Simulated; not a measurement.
Geometry optimisation, DFT PBE, scalar-relativistic, plane waves, PAW.

The input (input.yaml):

```yaml
crystal:
  lattice:
    - [-3.844, -3.844, 0.0]
    - [3.844, -3.844, 0.0]
    - [0.0, 0.0, 6.837]
  atoms:
    - { symbol: Ca, position: [0.25, 0.75, 0.1949] }
    - { symbol: Ca, position: [0.25, 0.25, 0.8051] }
    - { symbol: H, position: [0.5, 0.5, 0.0] }
    - { symbol: H, position: [0.0, 0.5, 0.0] }
    - { symbol: Cl, position: [0.25, 0.75, 0.6495] }
    - { symbol: Cl, position: [0.25, 0.25, 0.3505] }
    - { symbol: Ca, position: [0.75, 0.25, 0.1949] }
    - { symbol: Ca, position: [0.75, 0.75, 0.8051] }
    - { symbol: H, position: [0.0, 0.0, 0.0] }
    - { symbol: H, position: [0.5, 0.0, 0.0] }
    - { symbol: Cl, position: [0.75, 0.25, 0.6495] }
    - { symbol: Cl, position: [0.75, 0.75, 0.3505] }
    - { symbol: Li, position: [-0.06395667, 0.42022771, 0.4228545] }
total_charge: 1
basis:
  ecutwfc: 420.0
kpoints:
  mp_grid: { grid: [3, 3, 2] }
hamiltonian:
  xc: pbe
scf:
  occupations: { method: gaussian, width: 0.05 }
  lower_state_search: "off"
relax:
  f_tol: 0.03
  max_steps: 60
  adjacent_minimum: "off"
```

Launched with:

```bash
$ dft run input.yaml --threads 1 --pin off --max-ram 3072MiB --backend cpu --events-out ev --progress --plain --runs-dir out
```

Question: Where does it end, and by what steps?

Answer: The run converged. The force dipped under the threshold on the way, but the program's further checks kept it going. Limits of this set-up: charged cell in a uniform background, uncorrected. After 6 steps the energy has fallen by 1.505 eV; Li13 moved furthest, 0.70 Å.

```json
{"step": "0", "energy less start (eV)": "0.0000", "largest force component (eV/Å)": "2.824", "accepted": "yes"}
{"step": "1", "energy less start (eV)": "-0.5731", "largest force component (eV/Å)": "1.670", "accepted": "yes"}
{"step": "2", "energy less start (eV)": "-1.1072", "largest force component (eV/Å)": "0.992", "accepted": "yes"}
{"step": "3", "energy less start (eV)": "-1.3552", "largest force component (eV/Å)": "0.588", "accepted": "yes"}
{"step": "4", "energy less start (eV)": "-1.4862", "largest force component (eV/Å)": "0.207", "accepted": "yes"}
{"step": "5", "energy less start (eV)": "-1.5050", "largest force component (eV/Å)": "0.018", "accepted": "yes"}
{"step": "6", "energy less start (eV)": "-1.5050", "largest force component (eV/Å)": "0.019", "accepted": "yes"}
```

```xyz
13
Lattice="-3.8440 -3.8440 0.0000 3.8440 -3.8440 0.0000 0.0000 0.0000 6.8370" Properties=species:S:1:pos:R:3
Ca 1.917 -3.837 1.150
Ca -0.033 -1.881 5.608
H -0.004 -3.803 -0.040
H 1.918 -1.880 -0.037
Cl 1.918 -3.802 4.468
Cl -0.012 -1.879 2.291
Ca -1.927 -3.768 1.143
Ca 0.025 -5.725 5.607
H -0.006 0.041 -0.041
H -1.926 -1.880 -0.043
Cl -1.927 -3.797 4.470
Cl 0.001 -5.723 2.290
Li 1.917 -1.876 3.374
```

Whether the end is a true minimum wasn't checked by a vibrational analysis.

Run time: 46 s on 1 thread of Arm Neoverse V1, on a shared host, peak memory 0.41 GiB.
